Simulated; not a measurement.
# In3F7: what a guessed cell relaxes into, part 2 of 4

Aim: relax a trial structure of In3F7 and see where it ends.

DFT PBE, scalar-relativistic, plane waves, PAW. Earlier steps stand in the parts before.

### Step 3. Rough relaxation on the coarse mesh

Input file input.yaml:

```yaml
crystal:
  lattice:
    - [3.15421365, 1.8210861, 8.08918692]
    - [-3.15421365, 1.8210861, 8.08918692]
    - [0.0, -3.64217219, 8.08918692]
  atoms:
    - { symbol: In, position: [0.41606411, 0.41606411, 0.41606411] }
    - { symbol: In, position: [0.58393589, 0.58393589, 0.58393589] }
    - { symbol: In, position: [0.0, 0.0, 0.0] }
    - { symbol: F, position: [0.5, 0.5, 0.5] }
    - { symbol: F, position: [0.19426044, 0.19426044, 0.69231652] }
    - { symbol: F, position: [0.69231652, 0.19426044, 0.19426044] }
    - { symbol: F, position: [0.19426044, 0.69231652, 0.19426044] }
    - { symbol: F, position: [0.80573956, 0.30768348, 0.80573956] }
    - { symbol: F, position: [0.30768348, 0.80573956, 0.80573956] }
    - { symbol: F, position: [0.80573956, 0.80573956, 0.30768348] }
basis:
  ecutwfc: 420
kpoints:
  mp_grid: { grid: [3, 3, 3] }
hamiltonian:
  xc: pbe
scf:
  occupations: { method: gaussian, width: 0.1 }
  lower_state_search: "off"
output:
  forces: true
  stress: true
  eigenvalues: true
relax:
  adjacent_minimum: "off"
  f_tol: 0.04
  max_steps: 70
  cell: { stress_tol: 0.4 }
```

Run with:

```console
$ dft run input.yaml --threads 1 --pin off --max-ram 2560MiB --backend cpu --events-out ev --progress --plain --runs-dir out
```

What it wrote:

```text
Warning: RAYON_NUM_THREADS=1 ignored (pool sized by the plan → 1); use --threads N
Engine: dft, aarch64-unknown-linux-gnu
Pseudopotentials: kind: paw
Pseudopotential: In, paw, valence charge 13, recommended cutoff 420 eV (normal), In.paw
Pseudopotential: F, paw, valence charge 7, recommended cutoff 420 eV (normal), F.paw
Functional definition: PBE
  parameter kappa = 0.804
  parameter beta = 0.06672455060314922
  exchange = pbe_x(kappa = kappa, mu = beta*pi^2/3)
  correlation = pbe_c(beta = beta)
Crystal: 10 atoms, lattice volume = 278.790 Å³
Basis set: ecut = 420 eV, 5463 PW (Γ), exchange–correlation on 120×120×120 points (8 copies of the dense FFT grid, shifted against one another)
Bands: 54, of which v1, the nominal top of the filled ones, is band 44 counted from 1 (43 counted from 0)
Symmetry: 12 space group operations
Space group: R-3m (ITA 166), of the structure as read, at distance tolerance 6.5e-5 Å
k-points: 6 of 27
Non-local potential: In, projectors of the file, l = 0: 2, l = 1: 2, l = 2: 2, l = 3: 2
Non-local potential: F, projectors of the file, l = 0: 2, l = 1: 2, l = 2: 1
PAW form: soft (Blöchl's): semilocal exchange-correlation on the pseudo side does not see the compensation charge
PAW one-centre angular grid: In, 590 points (default); XC on 64 Gauss nodes
PAW one-centre angular grid: F, 110 points (default); XC on 64 Gauss nodes
Initial density: superposition of atomic densities (neutral atoms: chi_scale 0, normalization atom), corrected by the library's trained network
Initial wavefunctions: pseudopotential atomic-orbital guess
Functional: x = pbe(κ = 0.804, μ = 0.2195149727645171), c = pbe(β = 0.06672455060314922)
SCF iter   1: F=—  HF=-22450.341968 eV  |F-HF|=—  |Δ(HF+E_count)|=         —  Δρ=5.27e-3  dr2=6.67e-2  ethr=1.77e-3  ⟨swp⟩=5.8  Hψ=1229  notcnv=0  defer=3
preconditioner: auto → Resta (q_TF=auto, 2.251 Å⁻¹)  ε∞=2.8  [insulator: Δε(μ)=0.684 eV  Ē_g=15.381 eV  σ=0.100 eV  W_gap=1.00  n_scr=52 (ndim 8)  ℏωp=20.9 eV  f_vac=0.477  D(μ)=0.00/eV (n_scr^D=0)  ε∞_Penn≈2.8]
SCF iter   2: F=—  HF=-22450.332589 eV  |F-HF|=—  |Δ(HF+E_count)|=   9.38e-3  Δρ=2.32e-3  dr2=1.22e-2  ethr=7.58e-5  ⟨swp⟩=2.0  Hψ=677  notcnv=0  defer=14
SCF iter   3: F=—  HF=-22450.332382 eV  |F-HF|=—  |Δ(HF+E_count)|=   2.07e-4  Δρ=1.11e-3  dr2=2.94e-3  ethr=1.38e-5  ⟨swp⟩=2.0  Hψ=502  notcnv=0  defer=14
SCF iter   4: F=—  HF=-22450.332515 eV  |F-HF|=—  |Δ(HF+E_count)|=   1.33e-4  Δρ=2.39e-4  dr2=2.12e-4  ethr=3.34e-6  ⟨swp⟩=2.0  Hψ=595  notcnv=0  defer=14
SCF iter   5: F=—  HF=-22450.332667 eV  |F-HF|=—  |Δ(HF+E_count)|=   1.52e-4  Δρ=1.52e-4  dr2=5.58e-5  ethr=2.40e-7  ⟨swp⟩=2.0  Hψ=577  notcnv=0  defer=14
SCF iter   6: F=—  HF=-22450.332482 eV  |F-HF|=—  |Δ(HF+E_count)|=   1.84e-4  Δρ=6.78e-5  dr2=1.08e-5  ethr=6.34e-8  ⟨swp⟩=2.0  Hψ=573  notcnv=0  defer=14
SCF iter   7: F=—  HF=-22450.332487 eV  |F-HF|=—  |Δ(HF+E_count)|=   4.04e-6  Δρ=1.28e-5  dr2=9.13e-7  ethr=1.23e-8  ⟨swp⟩=2.0  Hψ=436  notcnv=0  defer=14
SCF iter   8: F=-22450.332487 eV  HF=-22450.332487 eV  |F-HF|=1.46e-8  |Δ(HF+E_count)|=   5.51e-7  Δρ=3.66e-6  dr2=8.16e-8  ethr=1.14e-10  ⟨swp⟩=9.8  Hψ=1556  notcnv=0
SCF 1 converged in 8 iterations: F = -22450.332487 eV  dr2 = 8.16e-8
relax step   1: F+E_penalty+E_count = -22450.33248706 eV  Δ(F+E_penalty+E_count) = +0.000e0 eV  max|allowed force component| = 3.630e0 eV/Å  Δτ_max = 0.0000 Å  P = +8.479 GPa  Ω = 278.790 Å³  (8 SCF iters, dr2 threshold 1.00e-7 eV, accepted)
Crystal: 10 atoms, lattice volume = 293.409 Å³
Basis set: ecut = 420 eV, 5841 PW (Γ), exchange–correlation on 120×120×120 points (8 copies of the dense FFT grid, shifted against one another)
Initial density: handed on by an earlier stage of this run
Initial wavefunctions: those handed on with the density
iter 1 solved again at ethr=4.03e-4 eV; its pass at ethr=3.10e-3 eV (dr2=3.55e-1 eV) is discarded
SCF iter   1: F=—  HF=-22453.624025 eV  |F-HF|=—  |Δ(HF+E_count)|=         —  Δρ=2.13e-2  dr2=3.52e-1  ethr=4.03e-4  ⟨swp⟩=2.2  Hψ=1483  notcnv=0
preconditioner: auto → Resta (q_TF=auto, 2.232 Å⁻¹)  ε∞=2.7  [insulator: Δε(μ)=0.446 eV  Ē_g=15.607 eV  σ=0.100 eV  W_gap=1.00  n_scr=52 (ndim 8)  ℏωp=20.3 eV  f_vac=0.487  D(μ)=0.02/eV (n_scr^D=0)  ε∞_Penn≈2.7  vacuum switching on, ρ_ref=1.8e-2 e/Å³]
SCF iter   2: F=—  HF=-22453.542551 eV  |F-HF|=—  |Δ(HF+E_count)|=   8.15e-2  Δρ=9.61e-3  dr2=5.59e-2  ethr=4.00e-4  ⟨swp⟩=2.7  Hψ=596  notcnv=0
SCF iter   3: F=—  HF=-22453.540414 eV  |F-HF|=—  |Δ(HF+E_count)|=   2.14e-3  Δρ=3.11e-3  dr2=1.23e-2  ethr=6.35e-5  ⟨swp⟩=2.2  Hψ=663  notcnv=0  defer=10
SCF iter   4: F=—  HF=-22453.538833 eV  |F-HF|=—  |Δ(HF+E_count)|=   1.58e-3  Δρ=9.09e-4  dr2=8.05e-4  ethr=1.39e-5  ⟨swp⟩=2.0  Hψ=446  notcnv=0  defer=10
SCF iter   5: F=—  HF=-22453.539030 eV  |F-HF|=—  |Δ(HF+E_count)|=   1.97e-4  Δρ=3.76e-4  dr2=2.65e-4  ethr=9.14e-7  ⟨swp⟩=2.0  Hψ=587  notcnv=0  defer=10
SCF iter   6: F=—  HF=-22453.538977 eV  |F-HF|=—  |Δ(HF+E_count)|=   5.25e-5  Δρ=7.59e-5  dr2=1.42e-5  ethr=3.02e-7  ⟨swp⟩=2.2  Hψ=566  notcnv=0  defer=10
SCF iter   7: F=-22453.538979 eV  HF=-22453.538978 eV  |F-HF|=4.70e-7  |Δ(HF+E_count)|=   1.02e-6  Δρ=2.24e-5  dr2=9.46e-7  ethr=1.14e-9  ⟨swp⟩=9.5  Hψ=1629  notcnv=0
SCF 2 converged in 7 iterations: F = -22453.538979 eV  dr2 = 9.46e-7
relax step   2: F+E_penalty+E_count = -22453.53897881 eV  Δ(F+E_penalty+E_count) = -3.206e0 eV  max|allowed force component| = 9.867e-1 eV/Å  Δτ_max = 0.1967 Å  P = +2.297 GPa  Ω = 293.409 Å³  energy of the carried Pulay correction = -2.888e-2 eV  (7 SCF iters, dr2 threshold 1.00e-6 eV, accepted)
Crystal: 10 atoms, lattice volume = 299.329 Å³
Basis set: ecut = 420 eV, 5861 PW (Γ), exchange–correlation on 120×120×120 points (8 copies of the dense FFT grid, shifted against one another)
iter 1 solved again at ethr=4.41e-4 eV; its pass at ethr=3.10e-3 eV (dr2=3.88e-1 eV) is discarded
SCF iter   1: F=—  HF=-22454.307055 eV  |F-HF|=—  |Δ(HF+E_count)|=         —  Δρ=2.19e-2  dr2=3.89e-1  ethr=4.41e-4  ⟨swp⟩=2.0  Hψ=1697  notcnv=0
preconditioner: auto → Resta (q_TF=auto, 2.225 Å⁻¹)  ε∞=2.6  [insulator: Δε(μ)=0.283 eV  Ē_g=15.788 eV  σ=0.100 eV  W_gap=0.94  n_scr=54 (ndim 8)  ℏωp=20.1 eV  f_vac=0.484  D(μ)=0.45/eV (n_scr^D=0)  ε∞_Penn≈2.6  vacuum switching on, ρ_ref=1.8e-2 e/Å³]
SCF iter   2: F=—  HF=-22454.215858 eV  |F-HF|=—  |Δ(HF+E_count)|=   9.12e-2  Δρ=9.28e-3  dr2=5.92e-2  ethr=4.41e-4  ⟨swp⟩=2.2  Hψ=513  notcnv=0
SCF iter   3: F=—  HF=-22454.213409 eV  |F-HF|=—  |Δ(HF+E_count)|=   2.45e-3  Δρ=3.48e-3  dr2=1.26e-2  ethr=6.72e-5  ⟨swp⟩=2.3  Hψ=620  notcnv=0  defer=1
SCF iter   4: F=—  HF=-22454.212435 eV  |F-HF|=—  |Δ(HF+E_count)|=   9.74e-4  Δρ=9.01e-4  dr2=6.73e-4  ethr=1.43e-5  ⟨swp⟩=2.0  Hψ=613  notcnv=0  defer=1
SCF iter   5: F=—  HF=-22454.212742 eV  |F-HF|=—  |Δ(HF+E_count)|=   3.07e-4  Δρ=4.73e-4  dr2=4.20e-4  ethr=7.65e-7  ⟨swp⟩=2.0  Hψ=567  notcnv=0  defer=1
SCF iter   6: F=—  HF=-22454.212657 eV  |F-HF|=—  |Δ(HF+E_count)|=   8.47e-5  Δρ=4.94e-5  dr2=5.76e-6  ethr=4.78e-7  ⟨swp⟩=2.0  Hψ=531  notcnv=0  defer=1
SCF iter   7: F=-22454.212660 eV  HF=-22454.212660 eV  |F-HF|=3.49e-7  |Δ(HF+E_count)|=   2.44e-6  Δρ=1.87e-5  dr2=5.59e-7  ethr=1.14e-9  ⟨swp⟩=10.5  Hψ=1541  notcnv=0
SCF 3 converged in 7 iterations: F = -22454.212660 eV  dr2 = 5.59e-7
relax step   3: F+E_penalty+E_count = -22454.21266013 eV  Δ(F+E_penalty+E_count) = -6.737e-1 eV  max|allowed force component| = 2.221e-1 eV/Å  Δτ_max = 0.1935 Å  P = +0.437 GPa  Ω = 299.329 Å³  energy of the carried Pulay correction = -4.016e-2 eV  (7 SCF iters, dr2 threshold 1.00e-6 eV, accepted)
[... 11 lines left out ...]
relax step   4: F+E_penalty+E_count = -22454.28835415 eV  Δ(F+E_penalty+E_count) = -7.569e-2 eV  max|allowed force component| = 8.295e-2 eV/Å  Δτ_max = 0.1369 Å  P = -0.146 GPa  Ω = 299.400 Å³  energy of the carried Pulay correction = -4.029e-2 eV  (6 SCF iters, dr2 threshold 1.00e-6 eV, accepted)
[... 11 lines left out ...]
relax step   5: F+E_penalty+E_count = -22454.29161375 eV  Δ(F+E_penalty+E_count) = -3.260e-3 eV  max|allowed force component| = 1.057e-2 eV/Å  Δτ_max = 0.0396 Å  P = +0.320 GPa  Ω = 299.393 Å³  energy of the carried Pulay correction = -4.028e-2 eV  (6 SCF iters, dr2 threshold 1.00e-6 eV, accepted)
[... 10 lines left out ...]
relax step   6: F+E_penalty+E_count = -22454.29694903 eV  Δ(F+E_penalty+E_count) = -5.335e-3 eV  max|allowed force component| = 5.999e-3 eV/Å  Δτ_max = 0.0178 Å  P = +0.034 GPa  Ω = 300.316 Å³  energy of the carried Pulay correction = -4.201e-2 eV  (5 SCF iters, dr2 threshold 9.64e-7 eV, accepted)
[... 12 lines left out ...]
relax step   7: F+E_penalty+E_count = -22454.37820275 eV  Δ(F+E_penalty+E_count) = -8.125e-2 eV  max|allowed force component| = 4.398e-3 eV/Å  Δτ_max = 0.0000 Å  P = +0.512 GPa  Ω = 300.316 Å³  stress off target by 8.73e-1 GPa  SCF on the basis re-selected at this cell (its energy is not comparable with the rows above)  (7 SCF iters)
[... 11 lines left out ...]
relax step   8: F+E_penalty+E_count = -22454.38742771 eV  Δ(F+E_penalty+E_count) = -9.225e-3 eV  max|allowed force component| = 8.482e-3 eV/Å  Δτ_max = 0.0182 Å  P = +0.063 GPa  Ω = 302.586 Å³  energy of the carried Pulay correction = -4.535e-3 eV  (6 SCF iters, dr2 threshold 1.00e-6 eV, accepted)
iter 1 solved again at ethr=7.28e-8 eV; its pass at ethr=3.10e-3 eV (dr2=6.41e-5 eV) is discarded
SCF iter   1: F=—  HF=-22454.393644 eV  |F-HF|=—  |Δ(HF+E_count)|=         —  Δρ=1.40e-4  dr2=7.39e-6  ethr=7.28e-8  ⟨swp⟩=3.0  Hψ=2134  notcnv=0
preconditioner: auto → LDOS  [insulator: Δε(μ)=0.193 eV  Ē_g=15.798 eV  σ=0.100 eV  W_gap=0.80  n_scr=54 (ndim 8)  ℏωp=20.0 eV  f_vac=0.482  D(μ)=1.20/eV (n_scr^D=2)  ε∞_Penn≈2.6  β→1.0]
SCF iter   2: F=—  HF=-22454.394251 eV  |F-HF|=—  |Δ(HF+E_count)|=   6.07e-4  Δρ=3.76e-5  dr2=3.03e-6  ethr=8.39e-9  ⟨swp⟩=3.5  Hψ=668  notcnv=0
SCF iter   3: F=—  HF=-22454.394245 eV  |F-HF|=—  |Δ(HF+E_count)|=   6.00e-6  Δρ=1.64e-5  dr2=5.37e-7  ethr=3.45e-9  ⟨swp⟩=2.0  Hψ=581  notcnv=0
SCF iter   4: F=—  HF=-22454.394248 eV  |F-HF|=—  |Δ(HF+E_count)|=   3.34e-6  Δρ=4.21e-6  dr2=4.00e-8  ethr=6.11e-10  ⟨swp⟩=2.0  Hψ=577  notcnv=0
SCF iter   5: F=—  HF=-22454.394248 eV  |F-HF|=—  |Δ(HF+E_count)|=   2.48e-7  Δρ=1.51e-6  dr2=6.60e-9  ethr=4.55e-11  ⟨swp⟩=2.0  Hψ=536  notcnv=0
SCF iter   6: F=-22454.394248 eV  HF=-22454.394248 eV  |F-HF|=2.04e-10  |Δ(HF+E_count)|=   1.88e-8  Δρ=2.28e-7  dr2=1.72e-10  ethr=7.27e-12  ⟨swp⟩=6.8  Hψ=1148  notcnv=0
SCF 9 converged in 6 iterations: F = -22454.394248 eV  dr2 = 1.72e-10
relax step   9: F+E_penalty+E_count = -22454.39424818 eV  Δ(F+E_penalty+E_count) = -6.820e-3 eV  max|allowed force component| = 8.332e-3 eV/Å  Δτ_max = 0.0000 Å  P = +0.079 GPa  Ω = 302.586 Å³  stress off target by 2.27e-1 GPa  SCF on the basis re-selected at this cell (its energy is not comparable with the rows above)  (6 SCF iters)
basis re-selected at this cell: Δ(F+E_penalty+E_count) = -6.820e-3 eV, ΔP = +0.016 GPa vs the last step (what re-selecting the basis moved, of the pressure what is left beyond the Pulay correction that the steps carried, after the strain that the cell walked since its last selection, with what the two solves' SCF thresholds leave and, on support functions, any second-order correction that the steps lacked; it is no measure of the basis error at this ecutwfc). This SCF's stress stands 2.27e-1 GPa from its target on what of the cell is left free (relax.cell.stress_tol is 4.00e-1 GPa) and its largest allowed force component is 8.33e-3 eV/Å (relax.f_tol is 4.00e-2 eV/Å): within both
SCF converged after 6 iterations
Free energy (F): -22454.394248 eV
Harris-Foulkes:  -22454.394248 eV  (|F-HF|=2.04e-10)
Internal energy: -22454.388310 eV  (E = F + TS)
E sigma→0 (E₀):  -22454.391279 eV
Entropy (-TS):   -0.005939 eV (-0.594 meV/atom)
Fermi energy:    0.663647 eV
--- Per-component energies (eV) ---
  E_band       = -913.960357
  E_kinetic    = 2167.550354
  E_local      = -13830.798428  (includes V_loc(G=0)·N_el)
  E_nonlocal   = 1623.751319
  E_hartree    = 5757.172943
  E_xc         = -1196.225072
  E_vxc        = -1002.912028  (∫ρ·V_xc dr)
  E_paw        = -13877.489929  (= ΣΔE_a)
  E_vpaw       = -1385.911548  (= ΣTr[D̂ρ^β])
  E_aug_tail   = 0.014329  (compensation charges beyond the density's cutoff)
  E_ewald      = -3098.363825
  E_smearing   = -0.005939  (= −TS)
  E_closure    = -0.000000  (closes the sum)
  Σ components = -22454.394248   (vs F -22454.394248, Δ=0.00e0)
--- Forces (eV/Å), atoms counted from 1 ---
  atom   1  In     0.00000000     0.00000000     0.00833242
  atom   2  In    -0.00000000    -0.00000000    -0.00833242
  atom   3  In     0.00000000     0.00000000     0.00000000
  atom   4  F     -0.00000000     0.00000000     0.00000000
  atom   5  F     -0.00000000     0.00332977    -0.00315910
  atom   6  F     -0.00288367    -0.00166489    -0.00315910
  atom   7  F      0.00288367    -0.00166489    -0.00315910
  atom   8  F     -0.00288367     0.00166489     0.00315910
  atom   9  F      0.00288367     0.00166489     0.00315910
  atom  10  F     -0.00000000    -0.00332977     0.00315910
  max |Σ_I F_I| component: 1.01e-17 eV/Å
--- Stress (GPa, compression-positive) ---
        0.004185       0.000000       0.000000
        0.000000       0.004185       0.000000
        0.000000       0.000000       0.227468
  P = ⅓ Tr σ = 0.0786 GPa (0.786 kbar)
--- Band table (eV; the first three rows and the last of 6) ---
  k-point 0: bands = ["-23.0622", "-23.0194", "-22.8352", "-22.8352", "-22.8203", "-22.7949", "-22.7949", "-13.9641", "-13.9641", "-13.7266", "-13.6546", "-13.6546", "-13.6525", "-13.6092", "-13.6092", "-13.5861", "-13.5861", "-13.5698", "-13.5698", "-13.4388", "-13.2676", "-13.2676", "-7.7863", "-6.9967", "-5.5642", "-5.5480", "-5.5480", "-4.2996", "-4.2996", "-4.1940", "-3.9984", "-3.9984", "-3.9479", "-3.9479", "-3.7709", "-3.7163", "-3.7163", "-3.6494", "-3.6494", "-3.5818", "-3.3639", "-3.3639", "-3.3314", "-0.7753", "1.4100", "3.6924", "5.4840", "5.6843", "5.6843", "6.0979", "6.0979", "6.2197", "6.7442", "7.5069"]
  k-point 1: bands = ["-23.0502", "-23.0122", "-22.8576", "-22.8346", "-22.8175", "-22.7957", "-22.7949", "-13.9666", "-13.8681", "-13.7130", "-13.6544", "-13.6504", "-13.6466", "-13.6187", "-13.6077", "-13.5884", "-13.5847", "-13.5743", "-13.5706", "-13.4384", "-13.4279", "-13.2719", "-7.3970", "-6.6546", "-6.0465", "-5.4838", "-5.4532", "-4.6801", "-4.3490", "-4.1549", "-4.1122", "-4.0090", "-3.9766", "-3.8883", "-3.8797", "-3.7860", "-3.7491", "-3.7299", "-3.6432", "-3.6163", "-3.4473", "-3.4212", "-3.3530", "0.0132", "1.5972", "3.3407", "4.9065", "5.2063", "5.5889", "5.8988", "5.9258", "6.6492", "7.1240", "7.9056"]
  k-point 2: bands = ["-23.0504", "-23.0121", "-22.8564", "-22.8346", "-22.8186", "-22.7957", "-22.7948", "-13.9645", "-13.8595", "-13.7236", "-13.6555", "-13.6503", "-13.6466", "-13.6159", "-13.6091", "-13.5885", "-13.5845", "-13.5794", "-13.5680", "-13.4882", "-13.3792", "-13.2675", "-7.4255", "-6.7146", "-5.8275", "-5.4943", "-5.4734", "-4.8252", "-4.2338", "-4.1614", "-4.0967", "-4.0501", "-4.0131", "-3.9446", "-3.8706", "-3.7720", "-3.7489", "-3.7070", "-3.6433", "-3.6164", "-3.4747", "-3.4203", "-3.3531", "0.1540", "1.4684", "3.3268", "4.6943", "5.4910", "5.5575", "5.8860", "6.0608", "6.6526", "7.3569", "7.9775"]
  k-point 5: bands = ["-23.0471", "-23.0161", "-22.8559", "-22.8346", "-22.8184", "-22.7957", "-22.7948", "-13.9666", "-13.8574", "-13.7269", "-13.6531", "-13.6512", "-13.6467", "-13.6191", "-13.6080", "-13.5866", "-13.5844", "-13.5749", "-13.5720", "-13.4824", "-13.3790", "-13.2719", "-7.5042", "-6.4118", "-6.1297", "-5.4500", "-5.4245", "-4.8166", "-4.3717", "-4.1621", "-4.1124", "-3.9924", "-3.9865", "-3.8774", "-3.8690", "-3.8046", "-3.7612", "-3.7073", "-3.6438", "-3.6165", "-3.4696", "-3.4213", "-3.3530", "0.4892", "0.9886", "3.5363", "4.7080", "5.5786", "5.6202", "5.9116", "6.0896", "6.4748", "7.2110", "7.6237"]
--- Relaxed structure (7 steps of the walk, 7 accepted, 2 SCFs on fresh bases) ---
  F+E_penalty+E_count = -22454.39424818 eV   max|allowed force component| = 8.332e-3 eV/Å   (the final SCF, on the basis selected at the relaxed cell)
  cell:  # Å, volume = 302.5864 Å³
    - [3.1653625810144095, 1.8275229400276423, 8.717900681465128]
    - [-3.1653625810144095, 1.8275229400276423, 8.717900681465128]
    - [-1.8692834096964755e-32, -3.6550458746666714, 8.717900682594736]
  atoms:
    - { symbol: In, position: [0.4170632031181099, 0.4170632031181099, 0.4170632031181099] }
    - { symbol: In, position: [0.58293679688189, 0.58293679688189, 0.58293679688189] }
    - { symbol: In, position: [-2.5512489981951874e-19, 7.485721363455198e-20, -1.2737017980924256e-20] }
    - { symbol: F, position: [0.5, 0.5, 0.5000000000000001] }
    - { symbol: F, position: [0.2046353425835387, 0.2046353425835387, 0.7302212536628903] }
    - { symbol: F, position: [0.7302212536628903, 0.20463534258353872, 0.20463534258353877] }
    - { symbol: F, position: [0.20463534258353872, 0.7302212536628903, 0.20463534258353877] }
    - { symbol: F, position: [0.7953646574164613, 0.26977874633710996, 0.7953646574164615] }
    - { symbol: F, position: [0.26977874633710996, 0.7953646574164613, 0.7953646574164615] }
    - { symbol: F, position: [0.7953646574164615, 0.7953646574164615, 0.26977874633711] }
```

Wall time 66 s (1 thread of Arm Neoverse V1, shared host); peak memory 0.59 GiB.

The steps of the relaxation:

| step | E - E(step 1) (eV/cell) | largest force component (eV/Å) | pressure (GPa) | volume (Å³) |
| --- | --- | --- | --- | --- |
| 1 | 0.0000 | 3.6300 | 8.48 | 278.79 |
| 2 | -3.2065 | 0.9867 | 2.30 | 293.41 |
| 3 | -3.8802 | 0.2221 | 0.44 | 299.33 |
| 4 | -3.9559 | 0.0829 | -0.15 | 299.40 |
| 5 | -3.9591 | 0.0106 | 0.32 | 299.39 |
| 6 | -3.9645 | 0.0060 | 0.03 | 300.32 |
| 7 | -4.0457 | 0.0044 | 0.51 | 300.32 |
| 8 | -4.0549 | 0.0085 | 0.06 | 302.59 |
| 9 | -4.0618 | 0.0083 | 0.08 | 302.59 |

Step 1 is the start. Steps 7, 9 each repeat the geometry before them on a plane-wave basis chosen anew, so the energy can jump there without any move.

Lengths and angles in the start's conventional setting:

|  | before | after | change |
| --- | --- | --- | --- |
| a (Å) | 6.308 | 6.331 | +0.4 % |
| b (Å) | 6.308 | 6.331 | +0.4 % |
| c (Å) | 24.268 | 26.154 | +7.8 % |
| volume (Å³/atom) | 27.88 | 30.26 | +8.5 % |
| shortest distance (Å) | 1.942 | 2.118 | +9.1 % |
| space group (0.01 Å) | R-3m | R-3m | same |

The run keeps the 12 symmetry operations of the start, so it could not have lowered the symmetry.

(Continued in part 3 of 4.)
